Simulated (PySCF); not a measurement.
# GeCl4: core binding energies at several levels of theory, part 2 of 2

PySCF 2.14.0. Atoms count from 0. The steps go on from the part before.

### 10 Core holes by ΔSCF: CAM-B3LYP, X2C

What the job is given:

```
{"job": {"kind": "xps", "xc": "CAM-B3LYP"}, "charge": 0, "multiplicity": 1}
Cl     2.118623    -0.048780    -0.233341
Ge     0.006481    -0.004585    -0.006194
Cl    -0.875105     1.027008    -1.638912
Cl    -0.740971    -1.991982     0.030012
Cl    -0.478972     0.983772     1.810992
```

With the program's defaults for keys left out, this is: delta-SCF UKS CAM-B3LYP, pcX-2 on the ionised atom, pcseg-1 elsewhere, spin-free X2C.

What it wrote:

```text
ground state, core basis on atom 0 (Cl), 141 functions
  cycle   1  E = -3940.20207580  |g| = 5.86e-01
  cycle   2  E = -3940.17805819  |g| = 6.92e-01
  cycle   3  E = -3940.30819536  |g| = 2.45e-02
  cycle   4  E = -3940.30833201  |g| = 8.24e-03
  cycle   5  E = -3940.30834719  |g| = 1.92e-03
  cycle   6  E = -3940.30835268  |g| = 3.07e-04
  E(ground) = -3940.31117904 Eh
hole in Cl 1s of atom 0
  cycle   1  E = -3835.14184488  |g| = 5.52e+00
  cycle   2  E = -3835.94365720  |g| = 1.94e+00
  cycle   3  E = -3836.34903156  |g| = 3.98e-01
  cycle   4  E = -3836.39460187  |g| = 1.19e-01
  cycle   5  E = -3836.40174363  |g| = 3.44e-02
  cycle   6  E = -3836.40232911  |g| = 3.29e-03
  cycle   7  E = -3836.40233719  |g| = 1.01e-03
  cycle   8  E = -3836.40233724  |g| = 1.73e-04
  E(ion) = -3836.40521291 Eh   <S^2> = 0.7512   hole on atom = 1.000   binding energy = 2827.425 eV
hole in Cl 2p of atom 0
  cycle   1  E = -3932.23235626  |g| = 1.66e+00
  cycle   2  E = -3932.47501872  |g| = 1.03e+00
  cycle   3  E = -3932.70061584  |g| = 9.86e-02
  cycle   4  E = -3932.70348297  |g| = 7.00e-02
  cycle   5  E = -3932.70628348  |g| = 8.91e-03
  cycle   6  E = -3932.70632244  |g| = 1.34e-03
  cycle   7  E = -3932.70632324  |g| = 4.08e-04
  E(ion) = -3932.70920961 Eh   <S^2> = 0.7524   hole on atom = 1.001   binding energy = 206.860 eV
  2p3/2 = 206.182 eV   2p1/2 = 207.835 eV
```

It took 24 s on 1 thread of Arm Neoverse N1, shared host; peak memory 0.51 GiB.

Binding energies by hole, beside the orbital energy of the ground state; the difference holds orbital relaxation and, for a density functional, its self-interaction error:

```
       hole          stands for            environment  ΔSCF (eV; 2p as the shell's mean)  −ε (eV)   ⟨S²⟩
Cl1s on Cl0  Cl0, Cl2, Cl3, Cl4  chlorine bonded to Ge                            2827.43   2774.9  0.751
Cl2p on Cl0  Cl0, Cl2, Cl3, Cl4  chlorine bonded to Ge                             206.73    199.1  0.752
```

Each hole run stands for the others of its class of like atoms.

With the spin-orbit splitting: Cl0 2p3/2 206.18, 2p1/2 207.84 eV. The table gives each 2p level as the mean over the whole 2p shell (two parts 2p3/2, one part 2p1/2), which differs a little from the single hole in the log.

### 11 Core-electron binding energies: SCAN, X2C

Settings changed since step 10:

```diff
@@ -1,2 +1,2 @@
-{"job": {"kind": "xps", "xc": "CAM-B3LYP"}, "charge": 0, "multiplicity": 1}
+{"job": {"kind": "xps", "basis": "pcX-1"}, "charge": 0, "multiplicity": 1}
 Cl     2.118623    -0.048780    -0.233341
```

With the program's defaults for keys left out, this is: delta-SCF UKS SCAN, pcX-1 on the ionised atom, pcseg-1 elsewhere, spin-free X2C.

What it wrote:

```text
ground state, core basis on atom 0 (Cl), 121 functions
  cycle   1  E = -3940.17975642  |g| = 5.07e-01
  cycle   2  E = -3940.03537273  |g| = 8.84e-01
  cycle   3  E = -3940.25326114  |g| = 6.96e-02
  cycle   4  E = -3940.25455980  |g| = 1.83e-02
  cycle   5  E = -3940.25464978  |g| = 4.56e-03
  cycle   6  E = -3940.25465830  |g| = 2.93e-03
  cycle   7  E = -3940.25466003  |g| = 1.53e-04
  E(ground) = -3940.38566282 Eh
hole in Cl 1s of atom 0
  cycle   1  E = -3835.01645872  |g| = 5.47e+00
  cycle   2  E = -3835.49133674  |g| = 2.14e+00
  cycle   3  E = -3835.87445022  |g| = 8.46e-01
  cycle   4  E = -3836.16952159  |g| = 4.10e-01
  cycle   5  E = -3836.26289847  |g| = 1.41e-01
  cycle   6  E = -3836.27330571  |g| = 3.13e-02
  cycle   7  E = -3836.27378787  |g| = 8.08e-03
  cycle   8  E = -3836.27382650  |g| = 1.45e-03
  cycle   9  E = -3836.27382889  |g| = 3.37e-04
  E(ion) = -3836.41146471 Eh   <S^2> = 0.7523   hole on atom = 1.000   binding energy = 2829.282 eV
hole in Cl 2p of atom 0
  cycle   1  E = -3932.15114300  |g| = 1.70e+00
  cycle   2  E = -3932.12326573  |g| = 1.26e+00
  cycle   3  E = -3932.51977955  |g| = 3.98e-01
  cycle   4  E = -3932.60588088  |g| = 1.86e-01
  cycle   5  E = -3932.62533537  |g| = 4.09e-02
  cycle   6  E = -3932.62627359  |g| = 6.28e-03
  cycle   7  E = -3932.62629926  |g| = 1.29e-03
  cycle   8  E = -3932.62629683  |g| = 2.73e-04
  E(ion) = -3932.76476836 Eh   <S^2> = 0.7520   hole on atom = 1.001   binding energy = 207.375 eV
  2p3/2 = 206.769 eV   2p1/2 = 208.412 eV
```

Run time: 6.8 s. Hardware: 1 thread of Arm Neoverse N1, shared host; peak memory 0.29 GiB.

Binding energies by hole, beside the orbital energy of the ground state; the difference holds orbital relaxation and, for a density functional, its self-interaction error:

```
       hole          stands for            environment  ΔSCF (eV; 2p as the shell's mean)  −ε (eV)   ⟨S²⟩
Cl1s on Cl0  Cl0, Cl2, Cl3, Cl4  chlorine bonded to Ge                            2829.28   2764.7  0.752
Cl2p on Cl0  Cl0, Cl2, Cl3, Cl4  chlorine bonded to Ge                             207.32    194.5  0.752
```

Each hole run stands for the others of its class of like atoms.

With the spin-orbit splitting: Cl0 2p3/2 206.77, 2p1/2 208.41 eV. The table gives each 2p level as the mean over the whole 2p shell (two parts 2p3/2, one part 2p1/2), which differs a little from the single hole in the log.

### 12 Core holes by ΔSCF: SCAN, X2C

Settings changed since step 11:

```diff
@@ -1,2 +1,2 @@
-{"job": {"kind": "xps", "basis": "pcX-1"}, "charge": 0, "multiplicity": 1}
+{"job": {"kind": "xps", "basis": "cc-pCVTZ"}, "charge": 0, "multiplicity": 1}
 Cl     2.118623    -0.048780    -0.233341
```

Method: delta-SCF UKS SCAN, cc-pCVTZ on the ionised atom, pcseg-1 elsewhere, spin-free X2C.

What it wrote:

```text
ground state, core basis on atom 0 (Cl), 140 functions
  cycle   1  E = -3940.06375803  |g| = 5.09e-01
  cycle   2  E = -3939.92247101  |g| = 8.86e-01
  cycle   3  E = -3940.13613858  |g| = 8.77e-02
  cycle   4  E = -3940.13801219  |g| = 1.86e-02
  cycle   5  E = -3940.13807733  |g| = 6.18e-03
  cycle   6  E = -3940.13808382  |g| = 3.08e-03
  cycle   7  E = -3940.13808737  |g| = 4.81e-04
  E(ground) = -3940.26887799 Eh
hole in Cl 1s of atom 0
  cycle   1  E = -3834.96481237  |g| = 5.20e+00
  cycle   2  E = -3835.28141046  |g| = 2.18e+00
  cycle   3  E = -3835.72138240  |g| = 9.05e-01
  cycle   4  E = -3836.12565706  |g| = 3.70e-01
  cycle   5  E = -3836.19453047  |g| = 1.69e-01
  cycle   6  E = -3836.20961110  |g| = 3.33e-02
  cycle   7  E = -3836.21010090  |g| = 1.21e-02
  cycle   8  E = -3836.21015706  |g| = 1.59e-03
  cycle   9  E = -3836.21015678  |g| = 7.80e-04
  cycle  10  E = -3836.21015713  |g| = 5.08e-04
  cycle  11  E = -3836.21015808  |g| = 2.26e-04
  E(ion) = -3836.34865390 Eh   <S^2> = 0.7526   hole on atom = 1.000   binding energy = 2827.813 eV
hole in Cl 2p of atom 0
  cycle   1  E = -3932.03798601  |g| = 1.73e+00
  cycle   2  E = -3931.89679808  |g| = 1.33e+00
  cycle   3  E = -3932.38074793  |g| = 4.41e-01
  cycle   4  E = -3932.48558346  |g| = 2.23e-01
  cycle   5  E = -3932.51223208  |g| = 6.30e-02
  cycle   6  E = -3932.51427223  |g| = 9.92e-03
  cycle   7  E = -3932.51431122  |g| = 3.00e-03
  cycle   8  E = -3932.51431485  |g| = 7.82e-04
  cycle   9  E = -3932.51431885  |g| = 3.41e-04
  E(ion) = -3932.65171213 Eh   <S^2> = 0.7522   hole on atom = 1.001   binding energy = 207.274 eV
  2p3/2 = 206.702 eV   2p1/2 = 208.332 eV
```

Wall time 10 s (1 thread of Arm Neoverse N1, shared host); peak memory 0.3 GiB.

Binding energies by hole, beside the orbital energy of the ground state; the difference holds orbital relaxation and, for a density functional, its self-interaction error:

```
       hole          stands for            environment  ΔSCF (eV; 2p as the shell's mean)  −ε (eV)   ⟨S²⟩
Cl1s on Cl0  Cl0, Cl2, Cl3, Cl4  chlorine bonded to Ge                            2827.81   2763.0  0.753
Cl2p on Cl0  Cl0, Cl2, Cl3, Cl4  chlorine bonded to Ge                             207.25    194.4  0.752
```

Each hole run stands for the others of its class of like atoms.

With the spin-orbit splitting: Cl0 2p3/2 206.70, 2p1/2 208.33 eV. The table gives each 2p level as the mean over the whole 2p shell (two parts 2p3/2, one part 2p1/2), which differs a little from the single hole in the log.

### 13 Core holes by ΔSCF: SCAN, X2C

Settings changed since step 12:

```diff
@@ -1,2 +1,2 @@
-{"job": {"kind": "xps", "basis": "cc-pCVTZ"}, "charge": 0, "multiplicity": 1}
+{"job": {"kind": "xps", "basis": "def2-TZVP"}, "charge": 0, "multiplicity": 1}
 Cl     2.118623    -0.048780    -0.233341
```

With the program's defaults for keys left out, this is: delta-SCF UKS SCAN, def2-TZVP on the ionised atom, pcseg-1 elsewhere, spin-free X2C.

What it wrote:

```text
ground state, core basis on atom 0 (Cl), 118 functions
  cycle   1  E = -3940.02969783  |g| = 5.05e-01
  cycle   2  E = -3939.88853643  |g| = 8.80e-01
  cycle   3  E = -3940.10212821  |g| = 8.23e-02
  cycle   4  E = -3940.10394655  |g| = 1.92e-02
  cycle   5  E = -3940.10402989  |g| = 5.82e-03
  cycle   6  E = -3940.10403835  |g| = 2.79e-03
  cycle   7  E = -3940.10404523  |g| = 4.45e-04
  E(ground) = -3940.23431098 Eh
hole in Cl 1s of atom 0
  cycle   1  E = -3834.85762488  |g| = 3.72e+00
  cycle   2  E = -3835.13485664  |g| = 1.75e+00
  cycle   3  E = -3835.60409370  |g| = 7.44e-01
  cycle   4  E = -3835.92141296  |g| = 2.77e-01
  cycle   5  E = -3835.95934039  |g| = 1.23e-01
  cycle   6  E = -3835.96771134  |g| = 1.55e-02
  cycle   7  E = -3835.96781878  |g| = 5.48e-03
  cycle   8  E = -3835.96783276  |g| = 8.22e-04
  cycle   9  E = -3835.96783358  |g| = 4.87e-04
  E(ion) = -3836.10782678 Eh   <S^2> = 0.7520   hole on atom = 1.000   binding energy = 2833.426 eV
hole in Cl 2p of atom 0
  cycle   1  E = -3931.99257975  |g| = 1.62e+00
  cycle   2  E = -3931.86724292  |g| = 1.22e+00
  cycle   3  E = -3932.32476254  |g| = 4.38e-01
  cycle   4  E = -3932.43798720  |g| = 1.88e-01
  cycle   5  E = -3932.45662054  |g| = 5.57e-02
  cycle   6  E = -3932.45834898  |g| = 8.47e-03
  cycle   7  E = -3932.45838492  |g| = 1.95e-03
  cycle   8  E = -3932.45838513  |g| = 6.97e-04
  cycle   9  E = -3932.45838784  |g| = 2.95e-04
  E(ion) = -3932.59660710 Eh   <S^2> = 0.7518   hole on atom = 1.001   binding energy = 207.833 eV
  2p3/2 = 207.244 eV   2p1/2 = 208.865 eV
```

It took 8 s on 1 thread of Arm Neoverse N1, shared host; peak memory 0.31 GiB.

The holes in one table. −ε is the ground-state orbital energy:

```
       hole          stands for            environment  ΔSCF (eV; 2p as the shell's mean)  −ε (eV)   ⟨S²⟩
Cl1s on Cl0  Cl0, Cl2, Cl3, Cl4  chlorine bonded to Ge                            2833.43   2765.4  0.752
Cl2p on Cl0  Cl0, Cl2, Cl3, Cl4  chlorine bonded to Ge                             207.78    194.7  0.752
```

Each hole run stands for the others of its class of like atoms.

With the spin-orbit splitting: Cl0 2p3/2 207.24, 2p1/2 208.87 eV. The table gives each 2p level as the mean over the whole 2p shell (two parts 2p3/2, one part 2p1/2), which differs a little from the single hole in the log.

### 14 Core-electron binding energies: SCAN, X2C

Settings changed since step 13:

```diff
@@ -1,2 +1,2 @@
-{"job": {"kind": "xps", "basis": "def2-TZVP"}, "charge": 0, "multiplicity": 1}
+{"job": {"kind": "xps", "basis": "unc-def2-TZVP"}, "charge": 0, "multiplicity": 1}
 Cl     2.118623    -0.048780    -0.233341
```

With the program's defaults for keys left out, this is: delta-SCF UKS SCAN, unc-def2-TZVP on the ionised atom, pcseg-1 elsewhere, spin-free X2C.

What it wrote:

```text
ground state, core basis on atom 0 (Cl), 144 functions
  cycle   1  E = -3940.19816034  |g| = 5.14e-01
  cycle   2  E = -3940.05679099  |g| = 8.88e-01
  cycle   3  E = -3940.27055070  |g| = 8.85e-02
  cycle   4  E = -3940.27246981  |g| = 2.21e-02
  cycle   5  E = -3940.27256633  |g| = 6.42e-03
  cycle   6  E = -3940.27257973  |g| = 3.38e-03
  cycle   7  E = -3940.27258026  |g| = 5.11e-04
  cycle   8  E = -3940.27258101  |g| = 1.91e-04
  E(ground) = -3940.40307557 Eh
hole in Cl 1s of atom 0
  cycle   1  E = -3835.03847373  |g| = 5.48e+00
  cycle   2  E = -3835.35206057  |g| = 2.26e+00
  cycle   3  E = -3835.77126893  |g| = 9.51e-01
  cycle   4  E = -3836.17228561  |g| = 4.47e-01
  cycle   5  E = -3836.27424120  |g| = 1.94e-01
  cycle   6  E = -3836.29357383  |g| = 4.30e-02
  cycle   7  E = -3836.29435054  |g| = 1.44e-02
  cycle   8  E = -3836.29442975  |g| = 2.48e-03
  cycle   9  E = -3836.29443283  |g| = 7.09e-04
  cycle  10  E = -3836.29443268  |g| = 3.98e-04
  E(ion) = -3836.43209367 Eh   <S^2> = 0.7523   hole on atom = 1.000   binding energy = 2829.195 eV
hole in Cl 2p of atom 0
  cycle   1  E = -3932.17226468  |g| = 1.72e+00
  cycle   2  E = -3932.02243682  |g| = 1.37e+00
  cycle   3  E = -3932.52257715  |g| = 4.34e-01
  cycle   4  E = -3932.61670876  |g| = 2.39e-01
  cycle   5  E = -3932.64754846  |g| = 6.34e-02
  cycle   6  E = -3932.64956106  |g| = 1.19e-02
  cycle   7  E = -3932.64961921  |g| = 3.67e-03
  cycle   8  E = -3932.64962612  |g| = 7.29e-04
  cycle   9  E = -3932.64962376  |g| = 2.74e-04
  E(ion) = -3932.78726419 Eh   <S^2> = 0.7523   hole on atom = 1.001   binding energy = 207.237 eV
  2p3/2 = 206.645 eV   2p1/2 = 208.293 eV
```

Run time: 9.5 s. Hardware: 1 thread of Arm Neoverse N1, shared host; peak memory 0.33 GiB.

Binding energies by hole, beside the orbital energy of the ground state; the difference holds orbital relaxation and, for a density functional, its self-interaction error:

```
       hole          stands for            environment  ΔSCF (eV; 2p as the shell's mean)  −ε (eV)   ⟨S²⟩
Cl1s on Cl0  Cl0, Cl2, Cl3, Cl4  chlorine bonded to Ge                            2829.19   2764.5  0.752
Cl2p on Cl0  Cl0, Cl2, Cl3, Cl4  chlorine bonded to Ge                             207.19    194.4  0.752
```

Each hole run stands for the others of its class of like atoms.

With the spin-orbit splitting: Cl0 2p3/2 206.64, 2p1/2 208.29 eV. The table gives each 2p level as the mean over the whole 2p shell (two parts 2p3/2, one part 2p1/2), which differs a little from the single hole in the log.

### 15 X-ray photoelectron lines: SCAN, non-relativistic

Settings changed since step 14:

```diff
@@ -1,2 +1,2 @@
-{"job": {"kind": "xps", "basis": "unc-def2-TZVP"}, "charge": 0, "multiplicity": 1}
+{"job": {"kind": "xps", "x2c": false}, "charge": 0, "multiplicity": 1}
 Cl     2.118623    -0.048780    -0.233341
```

Method: delta-SCF UKS SCAN, pcX-2 on the ionised atom, pcseg-1 elsewhere, non-relativistic.

What it wrote:

```text
ground state, core basis on atom 0 (Cl), 141 functions
  cycle   1  E = -3917.78034365  |g| = 7.00e-01
  cycle   2  E = -3917.62305484  |g| = 9.25e-01
  cycle   3  E = -3917.85100001  |g| = 1.98e-01
  cycle   4  E = -3917.86132938  |g| = 4.67e-02
  cycle   5  E = -3917.86186584  |g| = 8.21e-03
  cycle   6  E = -3917.86188525  |g| = 5.47e-03
  cycle   7  E = -3917.86189269  |g| = 8.01e-04
  cycle   8  E = -3917.86188615  |g| = 2.07e-04
  E(ground) = -3917.99027185 Eh
hole in Cl 1s of atom 0
  cycle   1  E = -3813.00669472  |g| = 5.42e+00
  cycle   2  E = -3813.38133058  |g| = 2.18e+00
  cycle   3  E = -3813.79498153  |g| = 8.89e-01
  cycle   4  E = -3814.14582121  |g| = 4.09e-01
  cycle   5  E = -3814.23355809  |g| = 1.67e-01
  cycle   6  E = -3814.24812650  |g| = 3.34e-02
  cycle   7  E = -3814.24861684  |g| = 1.07e-02
  cycle   8  E = -3814.24867051  |g| = 1.77e-03
  cycle   9  E = -3814.24867116  |g| = 5.04e-04
  cycle  10  E = -3814.24867158  |g| = 3.52e-04
  E(ion) = -3814.38520952 Eh   <S^2> = 0.7523   hole on atom = 1.000   binding energy = 2819.237 eV
hole in Cl 2p of atom 0
  cycle   1  E = -3909.76307382  |g| = 1.70e+00
  cycle   2  E = -3909.66620243  |g| = 1.32e+00
  cycle   3  E = -3910.12089140  |g| = 4.15e-01
  cycle   4  E = -3910.21183005  |g| = 2.05e-01
  cycle   5  E = -3910.23454147  |g| = 5.25e-02
  cycle   6  E = -3910.23596320  |g| = 9.96e-03
  cycle   7  E = -3910.23601408  |g| = 2.74e-03
  cycle   8  E = -3910.23601429  |g| = 5.55e-04
  cycle   9  E = -3910.23601707  |g| = 2.61e-04
  E(ion) = -3910.37286884 Eh   <S^2> = 0.7520   hole on atom = 1.001   binding energy = 207.280 eV
  2p3/2 = 206.685 eV   2p1/2 = 208.312 eV
```

Wall time 8.6 s (1 thread of Arm Neoverse N1, shared host); peak memory 0.33 GiB.

Binding energies by hole, beside the orbital energy of the ground state; the difference holds orbital relaxation and, for a density functional, its self-interaction error:

```
       hole          stands for            environment  ΔSCF (eV; 2p as the shell's mean)  −ε (eV)   ⟨S²⟩
Cl1s on Cl0  Cl0, Cl2, Cl3, Cl4  chlorine bonded to Ge                            2819.24   2754.6  0.752
Cl2p on Cl0  Cl0, Cl2, Cl3, Cl4  chlorine bonded to Ge                             207.23    194.3  0.752
```

Each hole run stands for the others of its class of like atoms.

With the spin-orbit splitting: Cl0 2p3/2 206.69, 2p1/2 208.31 eV. The table gives each 2p level as the mean over the whole 2p shell (two parts 2p3/2, one part 2p1/2), which differs a little from the single hole in the log.

### 16 Summary of results

What follows sums up all 2 parts.

| quantity | value |
| --- | --- |
| rotational constants (main isotopes) | 1.21, 1.20, 1.19 GHz |
| Cl1s binding energies, SCAN/pcX-2 | Cl0 2829.26 eV |
| Cl2p binding energies, SCAN/pcX-2 | Cl0 207.22 eV |
| Cl1s binding energies, r2SCAN/pcX-2 | Cl0 2828.73 eV |
| Cl2p binding energies, r2SCAN/pcX-2 | Cl0 207.09 eV |
| Cl1s binding energies, B3LYP/pcX-2 | Cl0 2826.78 eV |
| Cl2p binding energies, B3LYP/pcX-2 | Cl0 206.74 eV |
| Cl1s binding energies, PBE0/pcX-2 | Cl0 2826.21 eV |
| Cl2p binding energies, PBE0/pcX-2 | Cl0 206.60 eV |
| Cl1s binding energies, PBE/pcX-2 | Cl0 2824.64 eV |
| Cl2p binding energies, PBE/pcX-2 | Cl0 206.05 eV |
| Cl1s binding energies, TPSS/pcX-2 | Cl0 2827.37 eV |
| Cl2p binding energies, TPSS/pcX-2 | Cl0 206.05 eV |
| Cl1s binding energies, HF/pcX-2 | Cl0 2830.41 eV |
| Cl2p binding energies, HF/pcX-2 | Cl0 206.85 eV |
| Cl1s binding energies, CAM-B3LYP/pcX-2 | Cl0 2827.43 eV |
| Cl2p binding energies, CAM-B3LYP/pcX-2 | Cl0 206.73 eV |
| Cl1s binding energies, SCAN/pcX-1 | Cl0 2829.28 eV |
| Cl2p binding energies, SCAN/pcX-1 | Cl0 207.32 eV |
| Cl1s binding energies, SCAN/cc-pCVTZ | Cl0 2827.81 eV |
| Cl2p binding energies, SCAN/cc-pCVTZ | Cl0 207.25 eV |
| Cl1s binding energies, SCAN/def2-TZVP | Cl0 2833.43 eV |
| Cl2p binding energies, SCAN/def2-TZVP | Cl0 207.78 eV |
| Cl1s binding energies, SCAN/unc-def2-TZVP | Cl0 2829.19 eV |
| Cl2p binding energies, SCAN/unc-def2-TZVP | Cl0 207.19 eV |
| Cl1s binding energies, SCAN/pcX-2, non-relativistic | Cl0 2819.24 eV |
| Cl2p binding energies, SCAN/pcX-2, non-relativistic | Cl0 207.23 eV |

Over 5 steps the energy fell by 0.009 eV; of the close pairs, Ge1–Cl3 changed most, 2.149 to 2.124 Å. 
